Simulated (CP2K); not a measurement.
**AM1 run of CH4F2SSn (SMILES F[CH](F)[SnH2][SH])**

What is the vertical ionisation energy of CH4F2SSn at AM1? 

The results are computed with CP2K 2026.2.

2 further runs of the same task are left out: 1 that didn't finish, 1 set aside as unsound or not needed.

### Step 1. The system as given

CH4F2SSn: 9 atoms, total charge 0, spin state singlet. SMILES: `F[CH](F)[SnH2][SH]`. The shape comes from GFN2-xTB, which is rough for such elements, and wasn't checked as a minimum. This is one conformer, not always the lowest.

Bond lengths: F1–C2 1.353 Å, C2–F3 1.349 Å, C2–Sn4 2.269 Å, Sn4–S5 2.397 Å, C2–H6 1.094 Å, Sn4–H7 1.700 Å, Sn4–H8 1.708 Å, S5–H9 1.326 Å. Some angles: F1–C2–F3 106.5°, F1–C2–Sn4 110.5°, F3–C2–Sn4 111.1°, C2–Sn4–S5 109.2°, F1–C2–H6 107.8°, F3–C2–H6 107.9°, Sn4–C2–H6 112.8°, C2–Sn4–H7 109.0°, C2–Sn4–H8 107.7°, S5–Sn4–H7 110.9°.

### Step 2. Energy and gradient at AM1

File mol.inp:

```
&GLOBAL
 PROJECT mol
 RUN_TYPE ENERGY_FORCE
 PRINT_LEVEL MEDIUM
&END

&FORCE_EVAL
 METHOD Quickstep
 &DFT
  CHARGE 0
  MULTIPLICITY 1
  &QS
   METHOD AM1
   EPS_DEFAULT 1.0E-10
   &SE
    &COULOMB
     CUTOFF [angstrom] 50
     RC_RANGE [angstrom] 0
    &END
    &EXCHANGE
     CUTOFF [angstrom] 50
     RC_RANGE [angstrom] 0
    &END
   &END
  &END
  &POISSON
   PERIODIC NONE
   POISSON_SOLVER ANALYTIC
  &END
  &SCF
   SCF_GUESS ATOMIC
   EPS_SCF 1.0E-07
   MAX_SCF 100
   ADDED_MOS 2
   &DIAGONALIZATION
    ALGORITHM STANDARD
   &END
   &MIXING
    METHOD DIRECT_P_MIXING
    ALPHA 0.4
   &END
  &END
  &PRINT
   &MOMENTS
    PERIODIC F
    REFERENCE COM
    MAX_MOMENT 1
   &END
   &MO ON
    ENERGIES T
    OCCUPATION_NUMBERS T
    NDIGITS 6
    &EACH
     QS_SCF 0
    &END
    ADD_LAST NUMERIC
   &END
   &HIRSHFELD OFF
   &END
  &END
 &END
 &SUBSYS
  &CELL
   ABC [angstrom] 19.8 19.9 20.1
   PERIODIC NONE
  &END
  &COORD
   UNIT bohr
   F     -1.6826877     0.8682536     3.3063404
   C      0.6749724     0.6462674     2.3421266
   F      1.6082325     3.0113731     2.1652104
   Sn     0.5563543    -1.2603150    -1.4975135
   S     -2.6353743     0.7072678    -4.0374566
   H      1.8223574    -0.3896993     3.7139543
   H      3.4437424    -1.0047296    -2.8841189
   H     -0.0294230    -4.3972793    -1.0160301
   H     -3.7581550     1.8188614    -2.0924937
  &END
  &TOPOLOGY
   &CENTER_COORDINATES
   &END
  &END
 &END
 &PRINT
  &FORCES ON
  &END
 &END
&END
```

On the command line:

```sh
$ OMP_NUM_THREADS=1 cp2k.psmp -i mol.inp -o mol.out
```

The log of the run:

```text
CP2K| version string:                                       CP2K version 2026.2
[...]
 GLOBAL| Method name                                                        CP2K
[...]
 GLOBAL| Run type                                                   ENERGY_FORCE
[...]
                             - Atoms:                                          9
[...]
                             - Spherical basis functions:                     24
[...]
 Number of electrons:                                                         32
[...]
     1 P_Mix/Diag. 0.40E+00    0.0     0.76283917       -47.4482921194 -4.74E+01
[...]
    23 DIIS/Diag.  0.30E-07    0.0     0.00000004       -52.5629518229 -1.42E-14
  *** SCF run converged in    23 steps ***
  Core-core repulsion energy [eV]:                           2214.41872961443642
  Core Hamiltonian energy [eV]:                             -2348.72399580220190
  Two-electron integral energy [eV]:                        -2592.01078499590130
  Electronic energy [eV]:                                   -3644.72938830015300
  Total energy [eV]:                                        -1430.31065868571659
  Atomic reference energy [eV]:                              1427.50009180637858
  Heat of formation [kcal/mol]:                               -64.81321709086443
[...]
 SE_DIPOLE| Moment [Debye]         -1.42186117       1.86972729      -1.11460537
 SE_DIPOLE| Derivative [a.u.]       0.00000000       0.00000000       0.00000000
 ENERGY| Total FORCE_EVAL ( QS ) energy [hartree]            -52.562951822867248
 FORCES| Atomic forces [hartree/bohr]
 FORCES|   Atom     x               y               z               |f|
 FORCES|      1 -2.62050463E-02  1.01830284E-02  9.96458009E-03   2.98276948E-02
 FORCES|      2  2.19320936E-03 -2.41200716E-02 -2.90441297E-02   3.78173174E-02
 FORCES|      3  4.99072238E-03  3.24784704E-02 -4.90091947E-04   3.28633312E-02
 FORCES|      4  2.18910064E-02 -2.13950333E-02  5.01419218E-03   3.10178293E-02
 FORCES|      5 -1.57940199E-03  1.17569739E-03 -1.38643922E-03   2.40810895E-03
 FORCES|      6  1.63070929E-02 -1.98137746E-02  9.95714623E-03   2.75254738E-02
 FORCES|      7 -1.61566344E-02  3.05297366E-04  7.85347655E-03   1.79668343E-02
 FORCES|      8  1.84827605E-03  1.92068660E-02 -1.72630784E-03   1.93726603E-02
 FORCES|      9 -3.28922445E-03  1.97951998E-03 -1.42426295E-04   3.84158588E-03
 FORCES| Sum    -1.28196065E-15 -2.41473508E-15  4.16333634E-16
 FORCES| Total atomic force                                       2.76544794E-15
[...]
```

Run time: 0.24 s. Hardware: 1 thread of Arm Neoverse V2, shared host.

### Step 3. The doublet cation

File calc.inp:

```
&GLOBAL
 PROJECT calc
 RUN_TYPE ENERGY_FORCE
 PRINT_LEVEL MEDIUM
&END GLOBAL

&FORCE_EVAL
 METHOD QUICKSTEP
 &DFT
  CHARGE 1
  MULTIPLICITY 2
  UKS T
  &QS
   METHOD AM1
   EPS_DEFAULT 1.0E-10
   &SE
    &COULOMB
     CUTOFF [angstrom] 50
     RC_RANGE [angstrom] 0
    &END COULOMB
    &EXCHANGE
     CUTOFF [angstrom] 50
     RC_RANGE [angstrom] 0
    &END EXCHANGE
   &END SE
  &END QS
  &POISSON
   PERIODIC NONE
   POISSON_SOLVER ANALYTIC
  &END POISSON
  # SCF settings
  &SCF
   SCF_GUESS ATOMIC
   EPS_SCF 1.0E-07
   MAX_SCF 100
   ADDED_MOS 4
   &DIAGONALIZATION
    ALGORITHM STANDARD
   &END DIAGONALIZATION
   &MIXING
    METHOD DIRECT_P_MIXING
    ALPHA 0.4
   &END MIXING
  &END SCF
  # extra output
  &PRINT
   &MOMENTS
    PERIODIC F
    REFERENCE COM
    MAX_MOMENT 1
   &END MOMENTS
   &MO ON
    ENERGIES T
    OCCUPATION_NUMBERS T
    NDIGITS 6
    &EACH
     QS_SCF 0
    &END EACH
    ADD_LAST NUMERIC
   &END MO
   &HIRSHFELD OFF
   &END HIRSHFELD
  &END PRINT
 &END DFT
 &SUBSYS
  &CELL
   ABC 19.8 19.9 20.1
   PERIODIC NONE
  &END CELL
  &COORD
   UNIT bohr
   F     -1.6826877     0.8682536     3.3063404
   C      0.6749724     0.6462674     2.3421266
   F      1.6082325     3.0113731     2.1652104
   Sn     0.5563543    -1.2603150    -1.4975135
   S     -2.6353743     0.7072678    -4.0374566
   H      1.8223574    -0.3896993     3.7139543
   H      3.4437424    -1.0047296    -2.8841189
   H     -0.0294230    -4.3972793    -1.0160301
   H     -3.7581550     1.8188614    -2.0924937
  &END COORD
  &TOPOLOGY
   &CENTER_COORDINATES
   &END CENTER_COORDINATES
  &END TOPOLOGY
 &END SUBSYS
 &PRINT
  &FORCES ON
  &END FORCES
 &END PRINT
&END FORCE_EVAL
```

On the command line:

```sh
$ OMP_NUM_THREADS=1 cp2k.psmp -i calc.inp -o calc.out
```

The log of the run:

```text
CP2K| version string:                                       CP2K version 2026.2
[...]
 GLOBAL| Method name                                                        CP2K
[...]
 GLOBAL| Run type                                                   ENERGY_FORCE
[...]
                             - Atoms:                                          9
[...]
                             - Spherical basis functions:                     24
[...]
 Number of electrons:                                                         16
[...]
     1 P_Mix/Diag. 0.40E+00    0.0     0.36019871       -46.8907330703 -4.69E+01
[...]
    38 DIIS/Diag.  0.75E-07    0.0     0.00000010       -52.2199005723 -2.06E-13
  *** SCF run converged in    38 steps ***
  Core-core repulsion energy [eV]:                           2214.41872961443642
  Core Hamiltonian energy [eV]:                             -2302.92976300750252
  Two-electron integral energy [eV]:                        -2664.92945206046033
  Electronic energy [eV]:                                   -3635.39448903773246
  Total energy [eV]:                                        -1420.97575942329649
  Atomic reference energy [eV]:                              1427.50009180637858
  Heat of formation [kcal/mol]:                               150.45469091176827
[...]
 SE_DIPOLE| Moment [Debye]          2.56178602       0.54236622       3.81874195
 SE_DIPOLE| Derivative [a.u.]       0.00000000       0.00000000       0.00000000
 ENERGY| Total FORCE_EVAL ( QS ) energy [hartree]            -52.219900572272067
 FORCES| Atomic forces [hartree/bohr]
 FORCES|   Atom     x               y               z               |f|
 FORCES|      1 -1.94365376E-02  8.56358386E-03  3.93704312E-03   2.16012563E-02
 FORCES|      2 -6.40000380E-03 -2.33302477E-03 -1.23653514E-02   1.41175411E-02
 FORCES|      3  1.28747848E-03  2.27837942E-02 -3.49647386E-03   2.30864507E-02
 FORCES|      4  4.34888916E-02 -3.23510629E-02  2.25988961E-02   5.87246547E-02
 FORCES|      5 -1.86347376E-02  9.95090886E-03 -1.75845545E-02   2.74861891E-02
 FORCES|      6  1.88841971E-02 -2.52146851E-02  6.84779905E-03   3.22379528E-02
 FORCES|      7 -1.40044575E-02  9.01890551E-04  2.85202803E-03   1.43203457E-02
 FORCES|      8 -1.10567180E-03  1.39334358E-02 -4.63264162E-03   1.47249622E-02
 FORCES|      9 -4.07915880E-03  3.76515959E-03  1.84325510E-03   5.84923521E-03
 FORCES| Sum    -9.62771529E-16 -2.91433544E-16 -4.16333634E-17
 FORCES| Total atomic force                                       1.00677498E-15
[...]
```

Wall time 0.28 s (1 thread of Arm Neoverse V2, shared host).

### Step 4. Outcome

Level: AM1.

| quantity | value |
| --- | --- |
| singlet CH4F2SSn: total energy | -52.56295 Eh |
| singlet CH4F2SSn: dipole moment | 2.60 D |
| singlet CH4F2SSn: HOMO energy | -9.72 eV |
| singlet CH4F2SSn: LUMO energy | -2.05 eV |
| singlet CH4F2SSn: HOMO–LUMO gap | 7.67 eV |
| singlet CH4F2SSn: heat of formation at this unrelaxed shape | -64.8 kcal/mol |
| singlet CH4F2SSn: largest force on an atom | 1.945 eV/Å |
| doublet cation: total energy | -52.21990 Eh |
| doublet cation: HOMO energy (highest over α and β) | -14.61 eV |
| doublet cation: LUMO energy (lowest over α and β) | -8.87 eV |
| doublet cation: heat of formation at this unrelaxed shape | 150.5 kcal/mol |
| doublet cation: largest force on an atom | 3.020 eV/Å |
| vertical ionisation energy (to the doublet cation) | 9.335 eV |

In words: Removing an electron at fixed nuclei costs 9.33 eV (901 kJ/mol). The largest force (singlet CH4F2SSn) is 1.94 eV/Å: the shape isn't a stationary point for this species at this level.
